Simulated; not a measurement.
**TiCo: magnetic states**

Aim, for TiCo: relax the cell, then find which magnetic order is lowest, then follow the energy without spin against volume.

Program: an electronic-structure code. Level of theory: DFT PBEsol, scalar-relativistic, plane waves, PAW. These are calculated values, not measurements.

**1. The system as given**

It takes space group R-3m (No. 166, trigonal). Conventional cell: a = 2.729 Å, b = 2.729 Å, c = 13.370 Å, α = 90.00°, β = 90.00°, γ = 120.00°. Co (site symmetry -3m) is surrounded by 6 Co at 2.73 Å and 6 Ti at 2.73 Å. Ti (site symmetry -3m) has 6 Co at 2.73 Å and 6 Ti at 2.73 Å in its first shell of neighbours.

As a file:

```xyz
2
Lattice="1.9297 1.9297 3.8595 1.9297 3.8595 1.9297 3.8595 1.9297 1.9297" Properties=species:S:1:pos:R:3 pbc="T T T"
Co    0.0000    0.0000    0.0000
Ti    3.8595    3.8595    3.8595
```

This is a hypothetical structure, made by putting the elements on a prototype's sites.

**2. Quick check of gap, pressure and forces**

The input, input.yaml:

```yaml
crystal:
  lattice:
    - [1.9297252197, 1.9297252197, 3.8594504394]
    - [1.9297252197, 3.8594504394, 1.9297252197]
    - [3.8594504394, 1.9297252197, 1.9297252197]
  atoms:
    - { symbol: Co, position: [0.0, 0.0, 0.0], spin: 2.0 }
    - { symbol: Ti, position: [0.5, 0.5, 0.5] }
basis:
  ecutwfc: 420
kpoints:
  mp_grid: { grid: [6, 6, 6] }
hamiltonian:
  xc: pbesol
scf:
  occupations: { method: gaussian, width: 0.1 }
  lower_state_search: "off"
output:
  forces: true
  stress: true
  eigenvalues: true
  populations: true
magnetization:
  spin_polarized: true
```

Launch:

```sh
$ dft run input.yaml --threads 1 --pin off --max-ram 2560MiB --backend cpu --events-out ev --progress --plain --runs-dir out
```

What it wrote (excerpt; [...] marks lines left out):

```text
Warning: RAYON_NUM_THREADS=1 ignored (pool sized by the plan → 1); use --threads N
[...]
Pseudopotentials: kind: paw
Pseudopotential: Co, paw, valence charge 17, recommended cutoff 420 eV (normal), Co.paw
Pseudopotential: Ti, paw, valence charge 12, recommended cutoff 420 eV (normal), Ti.paw
Functional definition: PBEsol
[...]
Crystal: 2 atoms, lattice volume = 28.744 Å³
Basis set: ecut = 420 eV, 555 PW (Γ), FFT grids on a1−a3, a2−a3, a3, exchange–correlation on 40×40×64 points (8 copies of the dense FFT grid, shifted against one another)
Bands: 20, of which v1, the nominal top of the filled ones, is band 15 counted from 1 (14 counted from 0)
Symmetry: 12 space group operations
[...]
Free energy (F): -7566.688447 eV
[...]
E sigma→0 (E₀):  -7566.684387 eV
Entropy (-TS):   -0.008119 eV (-4.060 meV/atom)
Fermi energy:    14.744158 eV
[...]
--- Forces (eV/Å), atoms counted from 1 ---
  atom   1  Co    -0.00000000    -0.00000000    -0.00000000
  atom   2  Ti     0.00000000     0.00000000    -0.00000000
[...]
--- Stress (GPa, compression-positive) ---
      -15.424998      -5.119834      -5.119834
       -5.119834     -15.424998      -5.119834
       -5.119834      -5.119834     -15.424998
  P = ⅓ Tr σ = -15.4250 GPa (-154.250 kbar)
--- Band table (eV; the first three rows and the last of 64) ---
[... band rows left out ...]
[...]
--- Löwdin populations: 2 sites ---
  site symbol       q [e]    m [muB]
     0     Co     16.8109     0.9111
     1     Ti     11.8499    -0.1129
  spilling = 0.011696 (of n_electrons = 29.000000)
```

It took 12 s on 1 thread of AMD EPYC (Zen 3), shared host; peak memory 0.34 GiB.

By site:

```csv
atom,moment in the atom's sphere (μB),Löwdin electrons
Co1,0.91,16.81
Ti2,-0.08,11.85
```

The Löwdin counts miss 0.34 of the 29 electrons, which the atomic orbitals do not span, so they are no charges.

Read-out: pressure -15.4 GPa, largest force 0.00 eV/Å, gap on this mesh none (metal). Stress or forces are large, so a loose relaxation on a coarse mesh comes first.

**3. Rough relaxation on the coarse mesh**

The input, input.yaml:

```yaml
crystal:
  lattice:
    - [1.9297252197, 1.9297252197, 3.8594504394]
    - [1.9297252197, 3.8594504394, 1.9297252197]
    - [3.8594504394, 1.9297252197, 1.9297252197]
  atoms:
    - { symbol: Co, position: [0.0, 0.0, 0.0], spin: 1.01 }
    - { symbol: Ti, position: [0.5, 0.5, 0.5] }
basis:
  ecutwfc: 420
kpoints:
  mp_grid: { grid: [12, 12, 12] }
hamiltonian:
  xc: pbesol
scf:
  occupations: { method: gaussian, width: 0.1 }
output:
  forces: true
  stress: true
  eigenvalues: true
  populations: true
magnetization:
  spin_polarized: true
relax:
  adjacent_minimum: "off"
  f_tol: 0.05
  max_steps: 80
  cell: { stress_tol: 0.5 }
```

Launch:

```sh
$ dft run input.yaml --threads 1 --pin off --max-ram 2560MiB --backend cpu --events-out ev --progress --plain --runs-dir out
```

What it wrote:

```text
Warning: RAYON_NUM_THREADS=1 ignored (pool sized by the plan → 1); use --threads N
basis.fft_grid_basis auto: the FFT boxes are laid along the combinations [[1, 0, -1], [0, 1, -1], [0, 0, 1]] of the cell's own vectors, 2.729, 2.729 and 4.727 Å long. The dense box has 20×20×32 points. Along the cell's own vectors, as sized, it would have 32×32×32, 2.56 times as many. Of the 12 symmetry operations that the crystal satisfies within crystal.symmetry.tolerance (time reversal apart; of a slab, those that keep its plane) the dense box along the cell's own vectors carries 12, and the one as laid loses 8 of those. basis.fft_grid_basis: typed keeps the cell's own vectors: state it where this run's energies or levels are differenced outside the engine with another run's, or held beside a run that keeps those vectors.
Engine: dft, x86_64-unknown-linux-gnu
[... 4 set-up lines as earlier in the session ...]
  exchange = pbesol_x
  correlation = pbesol_c
Crystal: 2 atoms, lattice volume = 28.744 Å³
Basis set: ecut = 420 eV, 555 PW (Γ), FFT grids on a1−a3, a2−a3, a3, exchange–correlation on 40×40×64 points (8 copies of the dense FFT grid, shifted against one another)
Bands: 20, of which v1, the nominal top of the filled ones, is band 15 counted from 1 (14 counted from 0)
[... 1 set-up line as earlier in the session ...]
Space group: R-3m (ITA 166), of the structure as read, at distance tolerance 3.1e-5 Å
Magnetic group: BNS 166.97 (UNI 1327), of the structure as read, at distance tolerance 3.1e-5 Å
k-points: 189 of 1728
Non-local potential: Co, projectors of the file, l = 0: 3, l = 1: 2, l = 2: 3, l = 3: 1
Non-local potential: Ti, projectors of the file, l = 0: 3, l = 1: 2, l = 2: 3, l = 3: 1
PAW form: soft (Blöchl's): semilocal exchange-correlation on the pseudo side does not see the compensation charge
PAW frozen core: Co, regenerated for the run's functional, and the local potential with it (the file was generated under x = pbe(κ = 0.804, μ = 0.2195149727645171), c = pbe(β = 0.06672455060314922))
PAW frozen core: Ti, regenerated for the run's functional, and the local potential with it (the file was generated under x = pbe(κ = 0.804, μ = 0.2195149727645171), c = pbe(β = 0.06672455060314922))
PAW one-centre angular grid: Co, 590 points (default); XC on 64 Gauss nodes
PAW one-centre angular grid: Ti, 590 points (default); XC on 64 Gauss nodes
Initial density: superposition of atomic densities (chi_scale 0.1, normalization cell)
Starting moments: Σ|m| = 1.01 μB on 1 of 2 sites
Initial wavefunctions: pseudopotential atomic-orbital guess
Functional: x = pbesol(κ = 0.804, μ = 0.12345679012345678), c = pbesol(β = 0.046)
SCF iter   1: F=—  HF=-7566.801704 eV  |F-HF|=—  |Δ(HF+E_count)|=         —  Δρ=6.46e-2 (↑4.46e-2 ↓6.46e-2)  dr2=2.33e0  dr2_m=6.97e-2  M=0.905 μB ∫|m|=1.120 μB  β_m=0.30  ethr=3.10e-3  ⟨swp⟩=3.9  Hψ=28122  notcnv=0
Mixer restart at iter 1: flushing history
preconditioner: auto → none  [metal: Δε(μ)=0.003 eV  Ē_g=4.477 eV  σ=0.100 eV  W_gap=0.02  n_scr=8 (ndim 8)  ℏωp=25.0 eV  f_vac=0.000  D(μ)=3.13/eV (n_scr^D=36)  sad-step TF]
SCF iter   2: F=—  HF=-7566.006013 eV  |F-HF|=—  |Δ(HF+E_count)|=   7.96e-1  Δρ=2.34e-2 (↑2.28e-2 ↓2.34e-2)  dr2=3.49e-1  dr2_m=4.95e-2  M=0.864 μB ∫|m|=1.146 μB  β_m=0.33  ethr=3.10e-3  ⟨swp⟩=2.0  Hψ=14488  notcnv=0  defer=217
SCF iter   3: F=—  HF=-7566.245172 eV  |F-HF|=—  |Δ(HF+E_count)|=   2.39e-1  Δρ=1.42e-2 (↑1.11e-2 ↓1.42e-2)  dr2=4.98e-2  dr2_m=2.75e-2  M=0.848 μB ∫|m|=1.175 μB  β_m=0.42  ethr=1.20e-3  ⟨swp⟩=2.9  Hψ=13397  notcnv=0  defer=223
SCF iter   4: F=—  HF=-7566.436807 eV  |F-HF|=—  |Δ(HF+E_count)|=         —  Δρ=2.19e-2 (↑1.19e-2 ↓2.19e-2)  dr2=4.02e-1  dr2_m=1.37e-2  M=0.727 μB ∫|m|=1.090 μB  β_m=0.42  ethr=1.72e-4  ⟨swp⟩=2.0  Hψ=13795  notcnv=0  defer=221
Mixer restart at iter 4: flushing history
SCF iter   5: F=—  HF=-7566.840829 eV  |F-HF|=—  |Δ(HF+E_count)|=   4.04e-1  Δρ=5.44e-2 (↑1.89e-2 ↓5.44e-2)  dr2=1.72e0  dr2_m=1.03e-1  M=0.947 μB ∫|m|=1.380 μB  β_m=0.26  ethr=1.72e-4  ⟨swp⟩=2.9  Hψ=17838  notcnv=0  defer=217  recentre
SCF iter   6: F=—  HF=-7566.566920 eV  |F-HF|=—  |Δ(HF+E_count)|=   2.74e-1  Δρ=9.32e-3 (↑4.33e-3 ↓9.32e-3)  dr2=4.84e-2  dr2_m=4.71e-3  M=0.738 μB ∫|m|=1.137 μB  β_m=0.40  ethr=1.72e-4  ⟨swp⟩=2.0  Hψ=17731  notcnv=0  defer=206
SCF iter   7: F=—  HF=-7566.656307 eV  |F-HF|=—  |Δ(HF+E_count)|=   8.94e-2  Δρ=1.02e-2 (↑2.84e-3 ↓1.02e-2)  dr2=3.92e-2  dr2_m=8.30e-3  M=0.683 μB ∫|m|=1.114 μB  β_m=0.55  ethr=1.67e-4  ⟨swp⟩=2.0  Hψ=11796  notcnv=0  defer=218
SCF iter   8: F=—  HF=-7566.672335 eV  |F-HF|=—  |Δ(HF+E_count)|=   1.60e-2  Δρ=7.89e-3 (↑1.40e-3 ↓7.89e-3)  dr2=1.77e-2  dr2_m=3.46e-3  M=0.670 μB ∫|m|=1.118 μB  β_m=0.54  ethr=1.35e-4  ⟨swp⟩=1.6  Hψ=9179  notcnv=0  defer=216
SCF iter   9: F=—  HF=-7566.675765 eV  |F-HF|=—  |Δ(HF+E_count)|=   3.43e-3  Δρ=2.62e-3 (↑2.44e-3 ↓2.62e-3)  dr2=7.80e-5  dr2_m=1.67e-3  M=0.658 μB ∫|m|=1.114 μB  β_m=0.52  ethr=6.12e-5  ⟨swp⟩=1.9  Hψ=10756  notcnv=0  defer=217
SCF iter  10: F=—  HF=-7566.675538 eV  |F-HF|=—  |Δ(HF+E_count)|=   2.27e-4  Δρ=1.15e-3 (↑5.92e-4 ↓1.15e-3)  dr2=1.73e-4  dr2_m=1.78e-4  M=0.653 μB ∫|m|=1.109 μB  β_m=0.71  ethr=2.69e-7  ⟨swp⟩=2.2  Hψ=13252  notcnv=0  defer=206
SCF iter  11: F=—  HF=-7566.675760 eV  |F-HF|=—  |Δ(HF+E_count)|=   2.23e-4  Δρ=2.87e-4 (↑2.87e-4 ↓1.25e-4)  dr2=8.41e-6  dr2_m=1.03e-5  M=0.646 μB ∫|m|=1.105 μB  β_m=0.73  ethr=2.69e-7  ⟨swp⟩=2.0  Hψ=13199  notcnv=0  defer=209
SCF iter  12: F=—  HF=-7566.675761 eV  |F-HF|=—  |Δ(HF+E_count)|=   1.99e-7  Δρ=6.74e-5 (↑6.74e-5 ↓2.49e-5)  dr2=2.09e-6  dr2_m=2.53e-7  M=0.646 μB ∫|m|=1.104 μB  β_m=0.75  ethr=2.90e-8  ⟨swp⟩=2.7  Hψ=11950  notcnv=0  defer=209
SCF iter  13: F=—  HF=-7566.675762 eV  |F-HF|=—  |Δ(HF+E_count)|=   1.06e-6  Δρ=1.68e-5 (↑1.68e-5 ↓1.54e-5)  dr2=3.54e-7  dr2_m=2.73e-8  M=0.646 μB ∫|m|=1.103 μB  β_m=0.87  ethr=7.21e-9  ⟨swp⟩=1.9  Hψ=9000  notcnv=0  defer=209
SCF iter  14: F=—  HF=-7566.675762 eV  |F-HF|=—  |Δ(HF+E_count)|=   1.70e-7  Δρ=5.19e-6 (↑4.75e-6 ↓5.19e-6)  dr2=1.79e-8  dr2_m=4.09e-9  M=0.646 μB ∫|m|=1.103 μB  β_m=0.94  ethr=1.22e-9  ⟨swp⟩=2.0  Hψ=9803  notcnv=0  defer=209
SCF iter  15: F=-7566.675762 eV  HF=-7566.675762 eV  |F-HF|=4.87e-9  |Δ(HF+E_count)|=   5.42e-9  Δρ=3.57e-6 (↑1.58e-6 ↓3.57e-6)  dr2=5.87e-9  dr2_m=8.48e-10  M=0.646 μB ∫|m|=1.103 μB  ethr=6.17e-11  ⟨swp⟩=4.1  Hψ=22826  notcnv=0
SCF 1 converged in 15 iterations: F = -7566.675762 eV  dr2 = 5.87e-9
relax step   1: F+E_penalty+E_count = -7566.67576181 eV  Δ(F+E_penalty+E_count) = +0.000e0 eV  max|allowed force component| = 4.681e-29 eV/Å  Δτ_max = 0.0000 Å  P = -15.155 GPa  Ω = 28.744 Å³  (15 SCF iters, dr2 threshold 1.00e-7 eV, accepted)
[... from here on, the SCF cycles and remarks between the steps are left out ...]
relax step   2: F+E_penalty+E_count = -7566.89030864 eV  Δ(F+E_penalty+E_count) = -2.145e-1 eV  max|allowed force component| = 1.683e-29 eV/Å  Δτ_max = 0.0000 Å  P = -6.157 GPa  Ω = 26.683 Å³  energy of the carried Pulay correction = +9.955e-4 eV  (13 SCF iters, dr2 threshold 2.00e-7 eV, accepted)
relax step   3: F+E_penalty+E_count = -7566.98350983 eV  Δ(F+E_penalty+E_count) = -9.320e-2 eV  max|allowed force component| = 5.575e-29 eV/Å  Δτ_max = 0.0000 Å  P = +2.231 GPa  Ω = 25.427 Å³  energy of the carried Pulay correction = +1.651e-3 eV  (12 SCF iters, dr2 threshold 2.00e-7 eV, accepted)
relax step   4: F+E_penalty+E_count = -7567.03322537 eV  Δ(F+E_penalty+E_count) = -4.972e-2 eV  max|allowed force component| = 1.010e-28 eV/Å  Δτ_max = 0.0000 Å  P = +0.705 GPa  Ω = 25.777 Å³  energy of the carried Pulay correction = +1.494e-3 eV  (11 SCF iters, dr2 threshold 2.00e-7 eV, accepted)
relax step   5: F+E_penalty+E_count = -7567.06840953 eV  Δ(F+E_penalty+E_count) = -3.518e-2 eV  max|allowed force component| = 1.220e-28 eV/Å  Δτ_max = 0.0000 Å  P = -0.147 GPa  Ω = 26.084 Å³  energy of the carried Pulay correction = +1.379e-3 eV  (12 SCF iters, dr2 threshold 2.00e-7 eV, accepted)
relax step   6: F+E_penalty+E_count = -7567.07148330 eV  Δ(F+E_penalty+E_count) = -3.074e-3 eV  max|allowed force component| = 9.887e-29 eV/Å  Δτ_max = 0.0000 Å  P = -0.275 GPa  Ω = 26.038 Å³  energy of the carried Pulay correction = +1.391e-3 eV  (10 SCF iters, dr2 threshold 2.00e-7 eV, accepted)
relax step   7: F+E_penalty+E_count = -7567.07171063 eV  Δ(F+E_penalty+E_count) = -2.273e-4 eV  max|allowed force component| = 1.893e-29 eV/Å  Δτ_max = 0.0000 Å  P = -0.012 GPa  Ω = 26.012 Å³  energy of the carried Pulay correction = +1.406e-3 eV  (8 SCF iters, dr2 threshold 2.00e-7 eV, accepted)
relax step   8: F+E_penalty+E_count = -7567.07171807 eV  Δ(F+E_penalty+E_count) = -7.438e-6 eV  max|allowed force component| = 9.466e-30 eV/Å  Δτ_max = 0.0000 Å  P = +0.069 GPa  Ω = 26.012 Å³  stress off target by 1.19e-1 GPa  SCF on the basis re-selected at this cell (its energy is not comparable with the rows above)  (9 SCF iters)
basis re-selected at this cell: Δ(F+E_penalty+E_count) = -7.438e-6 eV, ΔP = +0.082 GPa vs the last step (what re-selecting the basis moved, of the pressure what is left beyond the Pulay correction that the steps carried, after the strain that the cell walked since its last selection, with what the two solves' SCF thresholds leave and, on support functions, any second-order correction that the steps lacked; it is no measure of the basis error at this ecutwfc). The dense FFT grid was sized anew with the basis: this SCF ran on 20×20×30 points, the steps before it on 20×20×32, so part of this shift can come from that change (see relax.cell in the input reference). This SCF's stress stands 1.19e-1 GPa from its target on what of the cell is left free (relax.cell.stress_tol is 5.00e-1 GPa) and its largest allowed force component is 9.47e-30 eV/Å (relax.f_tol is 5.00e-2 eV/Å): within both
SCF converged after 9 iterations
Magnetization: -0.0000 μB (14.5000 up, 14.5000 down)
Absolute magnetization: 0.0000 μB (∫|ρ↑−ρ↓|, with the PAW one-centre terms)
Spin contamination: 0.0000 ħ² per cell (⟨S²⟩ above its minimum at these occupations)
Per-site moments (μB) at R_I (Å): [(-8.915156020696665e-7, 1.0243217587259958), (1.8929994262917786e-7, 1.0243217587259958)]
Free energy (F): -7567.071718 eV
Harris-Foulkes:  -7567.071718 eV  (|F-HF|=1.37e-9)
Internal energy: -7567.062018 eV  (E = F + TS)
E sigma→0 (E₀):  -7567.066868 eV
Entropy (-TS):   -0.009700 eV (-4.850 meV/atom)
Fermi energy:    16.721680 eV
--- Per-component energies (eV) ---
  E_band       = -390.643261
  E_kinetic    = 732.502417
  E_local      = -3891.766242  (includes V_loc(G=0)·N_el)
  E_nonlocal   = 465.563726
  E_hartree    = 1646.410003
  E_xc         = -255.923567
  E_vxc        = -327.990108  (∫ρ·V_xc dr)
  E_paw        = -2507.038986  (= ΣΔE_a)
  E_vpaw       = -661.771063  (= ΣTr[D̂ρ^β])
  E_aug_tail   = 0.000175  (compensation charges beyond the density's cutoff)
  E_ewald      = -3757.137349
  E_core_change = 0.327804  (= ΣΔE_core)
  E_smearing   = -0.009700  (= −TS)
  E_closure    = -0.000000  (closes the sum)
  Σ components = -7567.071718   (vs F -7567.071718, Δ=0.00e0)
--- Forces (eV/Å), atoms counted from 1 ---
  atom   1  Co     0.00000000     0.00000000     0.00000000
  atom   2  Ti     0.00000000    -0.00000000     0.00000000
  max |Σ_I F_I| component: 2.31e-29 eV/Å
--- Stress (GPa, compression-positive) ---
        0.069429      -0.049864      -0.049864
       -0.049864       0.069429      -0.049864
       -0.049864      -0.049864       0.069429
  P = ⅓ Tr σ = 0.0694 GPa (0.694 kbar)
--- Band table (eV; the first three rows and the last of 378) ---
  k-point 0 ↑: bands = ["-77.8022", "-41.4369", "-41.1117", "-41.1117", "-39.7630", "-16.1899", "-15.7615", "-15.7615", "9.1771", "12.8772", "14.7897", "14.7897", "15.0638", "15.0638", "17.3489", "18.4459", "18.4459", "19.8203", "20.1221", "20.1221"]
  k-point 1 ↑: bands = ["-77.8018", "-41.4365", "-41.1167", "-41.1128", "-39.7543", "-16.1846", "-15.8085", "-15.7722", "9.3890", "13.0038", "14.7605", "14.8419", "14.9625", "15.1350", "17.3718", "18.2821", "18.5393", "18.8305", "20.0205", "21.2991"]
  k-point 2 ↑: bands = ["-77.8006", "-41.4355", "-41.1303", "-41.1156", "-39.7304", "-16.1701", "-15.9355", "-15.8011", "10.0003", "13.3518", "14.6656", "14.7277", "14.9800", "15.3383", "17.2481", "17.8803", "18.1281", "18.8159", "19.7384", "22.6703"]
  k-point 188 ↓: bands = ["-77.8021", "-41.4646", "-41.1117", "-41.1117", "-39.7292", "-16.2387", "-15.7652", "-15.7652", "11.5271", "12.2826", "15.1374", "15.3196", "15.3196", "15.7430", "15.7430", "17.5466", "17.5466", "17.6840", "19.1775", "19.1775"]
--- Relaxed structure (7 steps of the walk, 7 accepted, 1 SCFs on fresh bases) ---
  F+E_penalty+E_count = -7567.07171807 eV   max|allowed force component| = 9.466e-30 eV/Å   (the final SCF, on the basis selected at the relaxed cell)
  cell:  # Å, volume = 26.0121 Å³
    - [1.4869211109184226, 1.4869211109184226, 3.492572981192354]
    - [1.4869211109184226, 3.4925729811923545, 1.4869211109184226]
    - [3.4925729811923545, 1.4869211109184226, 1.4869211109184226]
  atoms:
    - { symbol: Co, position: [3.4949032397297507e-35, 5.973742349108137e-35, -1.626433589950924e-34] }
    - { symbol: Ti, position: [0.5000000000000001, 0.49999999999999994, 0.49999999999999994] }
--- Löwdin populations: 2 sites ---
  site symbol       q [e]    m [muB]
     0     Co     16.8351    -0.0000
     1     Ti     11.8423     0.0000
  spilling = 0.011125 (of n_electrons = 29.000000)
```

Wall time 4.9 min (1 thread of AMD EPYC (Zen 3), shared host); peak memory 0.51 GiB.

Step by step:

```csv
step,energy from step 1 (eV/cell),largest force component (eV/Å),pressure (GPa),volume (Å³)
1,0.0000,0.0000,-15.15,28.74
2,-0.2145,0.0000,-6.16,26.68
3,-0.3077,0.0000,2.23,25.43
4,-0.3575,0.0000,0.71,25.78
5,-0.3926,0.0000,-0.15,26.08
6,-0.3957,0.0000,-0.27,26.04
7,-0.3959,0.0000,-0.01,26.01
8,-0.3960,0.0000,0.07,26.01
```

Step 1 is the start. Step 8 repeats the geometry before it on a plane-wave basis chosen anew for that cell, so its energy need not be comparable with the rows above.

Lengths and angles in the start's conventional setting:

|  | before | after | change |
| --- | --- | --- | --- |
| a (Å) | 2.729 | 2.836 | +3.9 % |
| b (Å) | 2.729 | 2.836 | +3.9 % |
| c (Å) | 13.370 | 11.200 | -16.2 % |
| volume (Å³/atom) | 14.37 | 13.01 | -9.5 % |
| shortest distance (Å) | 2.729 | 2.483 | -9.0 % |
| space group (0.01 Å) | R-3m | R-3m | same |

The run keeps the 12 symmetry operations of the start, so it could not have lowered the symmetry.

Site by site:

```
atom  Löwdin electrons
 Co1             16.84
 Ti2             11.84
```

The Löwdin counts miss 0.32 of the 29 electrons, which the atomic orbitals do not span, so they are no charges.

[end of part 1 of 4]
